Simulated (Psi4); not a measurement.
# MP2/6-31G(d) (spherical functions) run of CH3F3Si (methyltrifluorosilane), part 2 of 2

Psi4 1.11. Earlier steps stand in the parts before.

### Step 3. The doublet cation, same level

The input, calc.py:

```python
import psi4

psi4.set_memory('1600 MB')
psi4.set_num_threads(1)
psi4.set_output_file('psi4.out', False)

geom = psi4.geometry("""
1 2
C     -0.805300    -0.182700     0.524000
Si     0.702800     0.141500    -0.456400
F      1.973400    -0.547200     0.179200
F      0.569400    -0.403000    -1.932400
F      1.014000     1.686000    -0.557800
H     -1.002200    -1.255200     0.579500
H     -0.690300     0.199900     1.540100
H     -1.669800     0.303700     0.067900
symmetry c1
no_reorient
no_com
""")

psi4.set_options({
    'basis': '6-31G*',
    'reference': 'uhf',
    'puream': True,
    'e_convergence': 1e-09,
    'd_convergence': 1e-08,
    'scf_type': 'pk',
    'num_frozen_docc': 9,
    'mp2_type': 'conv',
    'maxiter': 200,
})

e_tot = psi4.energy('mp2', molecule=geom)
print(f'total energy {e_tot:.8f} hartree = {e_tot * 27.211386:.5f} eV')
```

On the command line:

```console
$ python calc.py
```

psi4.out:

```text
Psi4 1.11 release

   => Loading Basis Set <=

    Name: 6-31G*
    Role: ORBITAL
    Keyword: BASIS

         ---------------------------------------------------------
                                   SCF
                              UHF Reference
                        1 Threads,   1525 MiB Core
         ---------------------------------------------------------

  ==> Geometry <==

    Molecular point group: c1
    Full point group: C1

    Geometry (in Angstrom), charge = 1, multiplicity = 2:

       Center              X                  Y                   Z               Mass
    ------------   -----------------  -----------------  -----------------  -----------------
         C           -0.805300000000    -0.182700000000     0.524000000000    12.000000000000
         SI           0.702800000000     0.141500000000    -0.456400000000    27.976926534650
         F            1.973400000000    -0.547200000000     0.179200000000    18.998403162730
         F            0.569400000000    -0.403000000000    -1.932400000000    18.998403162730
         F            1.014000000000     1.686000000000    -0.557800000000    18.998403162730
         H           -1.002200000000    -1.255200000000     0.579500000000     1.007825032230
         H           -0.690300000000     0.199900000000     1.540100000000     1.007825032230
         H           -1.669800000000     0.303700000000     0.067900000000     1.007825032230

  Running in c1 symmetry.

  Rotational constants: A =      0.13409  B =      0.07751  C =      0.07750 [cm^-1]
  Rotational constants: A =   4019.86504  B =   2323.56248  C =   2323.52153 [MHz]
  Nuclear repulsion =  263.834403530790382

  Charge       = 1
  Multiplicity = 2
  Electrons    = 49
  Nalpha       = 25
  Nbeta        = 24

  ==> Algorithm <==

  SCF Algorithm Type is PK.
  DIIS enabled.
  MOM disabled.
  Fractional occupation disabled.
  Guess Type is SAD.
  Energy threshold   = 1.00e-09
  Density threshold  = 1.00e-08
  Integral threshold = 1.00e-12

  ==> Primary Basis <==

  Basis Set: 6-31G*
    Blend: 6-31G*
    Number of shells: 38
    Number of basis functions: 80
    Number of Cartesian functions: 85
    Spherical Harmonics?: true
    Max angular momentum: 2

  ==> Integral Setup <==

  Using in-core PK algorithm.
   Calculation information:
      Number of atoms:                   8
      Number of AO shells:              38
      Number of primitives:             99
      Number of atomic orbitals:        85
      Number of basis functions:        80

      Integral cutoff                 1.00e-12
      Number of threads:                 1

  Performing in-core PK
  Using 10500840 doubles for integral storage.
  We computed 247872 shell quartets total.
  Whereas there are 274911 unique shell quartets.

  ==> DiskJK: Disk-Based J/K Matrices <==

    J tasked:                  Yes
    K tasked:                  Yes
    wK tasked:                  No
    Memory [MiB]:             1144
    Schwarz Cutoff:          1E-12

  Minimum eigenvalue in the overlap matrix is 2.0616868412E-02.
  Reciprocal condition number of the overlap matrix is 4.3586956384E-03.
    Using symmetric orthogonalization.

  ==> Pre-Iterations <==

  SCF Guess: Superposition of Atomic Densities via on-the-fly atomic UHF (no occupation information).

   -------------------------
    Irrep   Nso     Nmo
   -------------------------
     A         80      80
   -------------------------
    Total      80      80
   -------------------------

  ==> Iterations <==

                        Total Energy        Delta E     RMS |[F,P]|

   @UHF iter SAD:  -625.93937871193145   -6.25939e+02   0.00000e+00
   @UHF iter   1:  -626.48185706520087   -5.42478e-01   6.31828e-03 DIIS/ADIIS
   @UHF iter   2:  -626.57113099489550   -8.92739e-02   3.83932e-03 DIIS/ADIIS
   @UHF iter   3:  -626.60275494922541   -3.16240e-02   6.08980e-04 DIIS/ADIIS
   @UHF iter   4:  -626.60468159938500   -1.92665e-03   1.34659e-04 DIIS/ADIIS
   @UHF iter   5:  -626.60486097262822   -1.79373e-04   4.62626e-05 DIIS
   @UHF iter   6:  -626.60488890665681   -2.79340e-05   1.99830e-05 DIIS
   @UHF iter   7:  -626.60489452404136   -5.61738e-06   8.41785e-06 DIIS
   @UHF iter   8:  -626.60489545400605   -9.29965e-07   2.75167e-06 DIIS
   @UHF iter   9:  -626.60489552524905   -7.12430e-08   1.06805e-06 DIIS
   @UHF iter  10:  -626.60489553699915   -1.17501e-08   3.22835e-07 DIIS
   @UHF iter  11:  -626.60489553804871   -1.04956e-09   1.06887e-07 DIIS
   @UHF iter  12:  -626.60489553812636   -7.76481e-11   4.90792e-08 DIIS
   @UHF iter  13:  -626.60489553814068   -1.43245e-11   1.35659e-08 DIIS
   @UHF iter  14:  -626.60489553814261   -1.93268e-12   5.14219e-09 DIIS
  Energy and wave function converged.

  ==> Post-Iterations <==

   @Spin Contamination Metric:   7.014190577E-03
   @S^2 Expected:                7.500000000E-01
   @S^2 Observed:                7.570141906E-01
   @S   Expected:                5.000000000E-01
   @S   Observed:                5.000000000E-01

    Orbital Energies [Eh]
    ---------------------

    Alpha Occupied:

       1A    -69.200589     2A    -26.545838     3A    -26.545826
       4A    -26.545822     5A    -11.593791     6A     -6.540125
       7A     -4.653135     8A     -4.646228     9A     -4.646227
      10A     -1.860420    11A     -1.830140    12A     -1.830120
      13A     -1.358422    14A     -1.057068    15A     -0.970841
      16A     -0.970836    17A     -0.967290    18A     -0.922602
      19A     -0.922588    20A     -0.906801    21A     -0.906792
      22A     -0.879239    23A     -0.878676    24A     -0.878669
      25A     -0.866557

    Alpha Virtual:

      26A     -0.055970    27A     -0.032539    28A     -0.032530
      29A      0.032484    30A      0.034020    31A      0.034036
      32A      0.101470    33A      0.167433    34A      0.247820
      35A      0.247836    36A      0.299342    37A      0.428110
      38A      0.460836    39A      0.460848    40A      0.646478
      41A      0.646510    42A      0.817499    43A      0.817540
      44A      0.820689    45A      0.935782    46A      0.948602
      47A      0.948647    48A      1.094128    49A      1.307579
      50A      1.307586    51A      1.351170    52A      1.351174
      53A      1.371526    54A      1.381864    55A      1.506290
      56A      1.506298    57A      1.558411    58A      1.600612
      59A      1.600627    60A      1.830492    61A      1.830495
      62A      1.843390    63A      1.883517    64A      1.883523
      65A      1.887802    66A      1.898623    67A      1.898633
      68A      1.912999    69A      1.989422    70A      2.027949
      71A      2.027955    72A      2.125962    73A      2.177985
      74A      2.178018    75A      2.279404    76A      2.379489
      77A      2.379503    78A      2.977975    79A      3.156885
      80A      3.156968

    Beta Occupied:

       1A    -69.198540     2A    -26.542422     3A    -26.542410
       4A    -26.542404     5A    -11.578600     6A     -6.536629
       7A     -4.645411     8A     -4.645410     9A     -4.643042
      10A     -1.850412    11A     -1.819811    12A     -1.819788
      13A     -1.256283    14A     -1.026528    15A     -0.956397
      16A     -0.956393    17A     -0.918615    18A     -0.908029
      19A     -0.908012    20A     -0.892866    21A     -0.892859
      22A     -0.864986    23A     -0.864968    24A     -0.863173

    Beta Virtual:

      25A     -0.410124    26A     -0.041353    27A     -0.009252
      28A     -0.009239    29A      0.038913    30A      0.038928
      31A      0.050202    32A      0.152256    33A      0.191252
      34A      0.257330    35A      0.257348    36A      0.302575
      37A      0.469012    38A      0.469021    39A      0.484762
      40A      0.656225    41A      0.656256    42A      0.833118
      43A      0.833162    44A      0.886493    45A      0.953096
      46A      0.953141    47A      0.958431    48A      1.110541
      49A      1.309989    50A      1.309996    51A      1.363282
      52A      1.363290    53A      1.372992    54A      1.386287
      55A      1.509652    56A      1.509660    57A      1.567326
      58A      1.640096    59A      1.640105    60A      1.835458
      61A      1.835462    62A      1.846121    63A      1.884566
      64A      1.884571    65A      1.892253    66A      1.900705
      67A      1.900714    68A      1.913463    69A      1.993692
      70A      2.035445    71A      2.035452    72A      2.184053
      73A      2.194672    74A      2.194709    75A      2.286806
      76A      2.388886    77A      2.388902    78A      2.983236
      79A      3.160757    80A      3.160839

    Final Occupation by Irrep:
              A
    DOCC [    24 ]
    SOCC [     1 ]
    NA   [    25 ]
    NB   [    24 ]

  @UHF Final Energy:  -626.60489553814261

   => Energetics <=

    Nuclear Repulsion Energy =            263.8344035307903823
    One-Electron Energy =               -1384.2799681917440466
    Two-Electron Energy =                 493.8406691228109366
    Total Energy =                       -626.6048955381426140

  UHF NO Occupations:
  HONO-2 :   23  A 1.9989595
  HONO-1 :   24  A 1.9982928
  HONO-0 :   25  A 1.0000000
  LUNO+0 :   26  A 0.0017072
  LUNO+1 :   27  A 0.0010405
  LUNO+2 :   28  A 0.0002699
  LUNO+3 :   29  A 0.0002697

Computation Completed

Properties will be evaluated at   0.000000,   0.000000,   0.000000 [a0]

Properties computed using the SCF density matrix

 Multipole Moments:

 ------------------------------------------------------------------------------------
     Multipole            Electronic (a.u.)      Nuclear  (a.u.)        Total (a.u.)
 ------------------------------------------------------------------------------------

 L = 1.  Multiply by 2.5417464519 to convert [e a0] to [Debye]
 Dipole X            :        -64.9155996           63.6011894           -1.3144103
 Dipole Y            :        -13.0664518           12.7658559           -0.3005959
 Dipole Z            :         42.1596065          -41.3039329            0.8556736
 Magnitude           :                                                    1.5969375

 ------------------------------------------------------------------------------------

	total time  =          2 seconds =       0.03 minutes
 MINTS: Wrapper to libmints.

   Calculation information:
      Number of threads:                 1
      Number of atoms:                   8
      Number of AO shells:              38
      Number of SO shells:              38
      Number of primitives:             99
      Number of atomic orbitals:        85
      Number of basis functions:        80

      Number of irreps:                  1
      Integral cutoff                 1.00e-12
      Number of functions per irrep: [  80 ]

 OEINTS: Overlap, kinetic, potential, dipole, and quadrupole integrals
         stored in file 35.

      Computing two-electron integrals...done
      Computed 4977969 non-zero two-electron integrals.
        Stored in file 33.

  Module OCC Options:
  ----------------------------------------------------------------------------
  ACTIVE                        => (empty)
  BASIS_RELATIVISTIC            => (empty)
  BENCH                         => (empty)
  CACHELEVEL                    => (empty)
  CCL_ENERGY                    => (empty)
  CC_MAXITER                    => (empty)
  CC_TYPE                       => (empty)
  CEPA_OS_SCALE                 => (empty)
  CEPA_SOS_SCALE                => (empty)
  CEPA_SS_SCALE                 => (empty)
  CEPA_TYPE                     => (empty)
  CI_TYPE                       => (empty)
  CUBEPROP_BASIS_FUNCTIONS      => (empty)
  CUBEPROP_FILEPATH             => (empty)
  CUBEPROP_ISOCONTOUR_THRESHOLD => (empty)
  CUBEPROP_ORBITALS             => (empty)
  CUBEPROP_TASKS                => (empty)
  CUBIC_BASIS_TOLERANCE         => (empty)
  CUBIC_BLOCK_MAX_POINTS        => (empty)
  CUBIC_GRID_OVERAGE            => (empty)
  CUBIC_GRID_SPACING            => (empty)
  CUTOFF                        => (empty)
  DDX                           => (empty)
  DEBUG                         => (empty)
  DERTYPE                       => (empty)
  DF_BASIS_CC                   => (empty)
  DIE_IF_NOT_CONVERGED          => (empty)
  DIIS_MAX_VECS                 => (empty)
  DIIS_MIN_VECS                 => (empty)
  DKH_ORDER                     => (empty)
  DOCC                          => (empty)
  DO_DIIS                       => (empty)
  DO_LEVEL_SHIFT                => (empty)
  DO_SCS                        => (empty)
  DO_SOS                        => (empty)
  E3_SCALE                      => (empty)
  EA_POLES                      => (empty)
  EKT_EA                        => (empty)
  EKT_IP                        => (empty)
  EP_EA_POLES                   => (empty)
  EP_IP_POLES                   => (empty)
  EP_MAXITER                    => (empty)
  EXTERNAL_POTENTIAL_SYMMETRY   => (empty)
  E_CONVERGENCE                 => 1e-09           !
  FREEZE_CORE                   => (empty)
  FREEZE_CORE_POLICY            => (empty)
  FROZEN_DOCC                   => (empty)
  FROZEN_UOCC                   => (empty)
  INTEGRAL_PACKAGE              => (empty)
  IP_POLES                      => (empty)
  LEVEL_SHIFT                   => (empty)
  LITERAL_CFOUR                 => (empty)
  LS_THC_BASIS_TOLERANCE        => (empty)
  LS_THC_DF                     => (empty)
  LS_THC_PRUNING_SCHEME         => (empty)
  LS_THC_RADIAL_POINTS          => (empty)
  LS_THC_SPHERICAL_POINTS       => (empty)
  LS_THC_S_EPSILON              => (empty)
  LS_THC_WEIGHTS_TOLERANCE      => (empty)
  MAT_NUM_COLUMN_PRINT          => (empty)
  MAX_MOGRAD_CONVERGENCE        => (empty)
  MAX_RADIAL_MOMENT             => (empty)
  MBIS_D_CONVERGENCE            => (empty)
  MBIS_MAXITER                  => (empty)
  MBIS_PRUNING_SCHEME           => (empty)
  MBIS_RADIAL_POINTS            => (empty)
  MBIS_SPHERICAL_POINTS         => (empty)
  MOGRAD_DAMPING                => (empty)
  MOLDEN_WITH_VIRTUAL           => (empty)
  MO_MAXITER                    => (empty)
  MO_READ                       => (empty)
  MO_STEP_MAX                   => (empty)
  MO_WRITE                      => (empty)
  MP2_OS_SCALE                  => (empty)
  MP2_SOS_SCALE                 => (empty)
  MP2_SOS_SCALE2                => (empty)
  MP2_SS_SCALE                  => (empty)
  MP2_TYPE                      => CONV            !
  MP_TYPE                       => (empty)
  NAT_ORBS                      => (empty)
  NUM_FROZEN_DOCC               => 9               !
  NUM_FROZEN_UOCC               => (empty)
  NUM_GPUS                      => (empty)
  OCC_ORBS_PRINT                => (empty)
  OEPROP                        => (empty)
  OPT_METHOD                    => (empty)
  ORBITAL_OPTIMIZER_PACKAGE     => (empty)
  ORB_OPT                       => FALSE           !
  ORB_RESP_SOLVER               => (empty)
  ORTH_TYPE                     => (empty)
  OS_SCALE                      => (empty)
  PARENT_SYMMETRY               => (empty)
  PCG_BETA_TYPE                 => (empty)
  PCG_CONVERGENCE               => (empty)
  PCG_MAXITER                   => (empty)
  PCM                           => (empty)
  PE                            => (empty)
  PRINT                         => (empty)
  PRINT_NOONS                   => (empty)
  PROPERTIES                    => (empty)
  PROPERTIES_ORIGIN             => (empty)
  PUREAM                        => TRUE            !
  QC_MODULE                     => (empty)
  RAS1                          => (empty)
  RAS2                          => (empty)
  RAS3                          => (empty)
  RAS4                          => (empty)
  RELATIVISTIC                  => (empty)
  RELAXED                       => (empty)
  REMP_A                        => (empty)
  RESTRICTED_DOCC               => (empty)
  RESTRICTED_UOCC               => (empty)
  RMS_MOGRAD_CONVERGENCE        => (empty)
  R_CONVERGENCE                 => (empty)
  SCF_TYPE                      => PK              !
  SCREENING                     => (empty)
  SCS_TYPE                      => (empty)
  SOCC                          => (empty)
  SOS_TYPE                      => (empty)
  SPIN_SCALE_TYPE               => NONE            !
  SS_SCALE                      => (empty)
  SYMMETRIZE                    => (empty)
  TPDM_ABCD_TYPE                => (empty)
  WFN                           => (empty)
  WFN_TYPE                      => OMP2            !
  WRITER_FILE_LABEL             => (empty)
  ZORA_BASIS_TOLERANCE          => (empty)
  ZORA_NR_DEBUG                 => (empty)
  ZORA_PRUNING_SCHEME           => (empty)
  ZORA_RADIAL_POINTS            => (empty)
  ZORA_SPHERICAL_POINTS         => (empty)

 ==============================================================================
 ==============================================================================
 ==============================================================================

                             MP2

 ==============================================================================
 ==============================================================================
 ==============================================================================

	MO spaces per irreps...

	IRREP   FC   AOCC  BOCC  AVIR    BVIR  FV
	==========================================
	   A     9    16    15    55     56     0
	==========================================

	Computing MP2 energy using SCF MOs (Canonical MP2)...
	==============================================================================
	Nuclear Repulsion Energy (a.u.)    :   263.83440353079038
	SCF Energy (a.u.)                  :  -626.60489553814261
	REF Energy (a.u.)                  :  -626.60489553814261
	Alpha-Alpha Contribution (a.u.)    :    -0.09875190939605
	Alpha-Beta Contribution (a.u.)     :    -0.51757903936648
	Beta-Beta Contribution (a.u.)      :    -0.09411819902925
	Scaled_SS Correlation Energy (a.u.):    -0.06429003614177
	Scaled_OS Correlation Energy (a.u.):    -0.62109484723978
	SCS-MP2 Total Energy (a.u.)        :  -627.29028042152413
	SOS-MP2 Total Energy (a.u.)        :  -627.22599038538237
	SCSN-MP2 Total Energy (a.u.)       :  -626.94434692897107
	SCS-MP2-VDW Total Energy (a.u.)    :  -627.36383176274433
	SOS-PI-MP2 Total Energy (a.u.)     :  -627.32950619325572
	MP2 Correlation Energy (a.u.)      :    -0.71044914779178
	MP2 Total Energy (a.u.)            :  -627.31534468593441
	==============================================================================

	total time  =          1 seconds =       0.02 minutes
```

The script printed:

```text
total energy -627.31534469 hartree = -17070.11999 eV
```

It took 3.9 s on 1 thread of Intel Xeon 6975P-C (Granite Rapids), shared host; peak memory 0.37 GiB.

### Step 4. Summary of results

The summary covers parts 1 to 2.

Level: MP2/6-31G* (spherical functions), 9 core orbitals frozen.

| quantity | value |
| --- | --- |
| singlet CH3F3Si: total energy | -627.78994 Eh |
| singlet CH3F3Si: HOMO energy (Hartree–Fock orbitals) | -14.12 eV |
| singlet CH3F3Si: LUMO energy (Hartree–Fock orbitals) | 5.07 eV |
| singlet CH3F3Si: HOMO–LUMO gap (Hartree–Fock orbitals) | 19.19 eV |
| singlet CH3F3Si: correlation energy (9 core orbitals frozen) | -721.9 mEh |
| doublet cation: total energy | -627.31534 Eh |
| doublet cation: HOMO energy (Hartree–Fock orbitals) (highest over α and β) | -23.49 eV |
| doublet cation: LUMO energy (Hartree–Fock orbitals) (lowest over α and β) | -11.16 eV |
| doublet cation: correlation energy (9 core orbitals frozen) | -710.4 mEh |
| doublet cation: ⟨S²⟩ of the reference determinant | 0.757 |
| vertical ionisation energy (to the doublet cation) | 12.914 eV |

**Reading.** Removing an electron at fixed nuclei costs 12.91 eV (1246 kJ/mol).
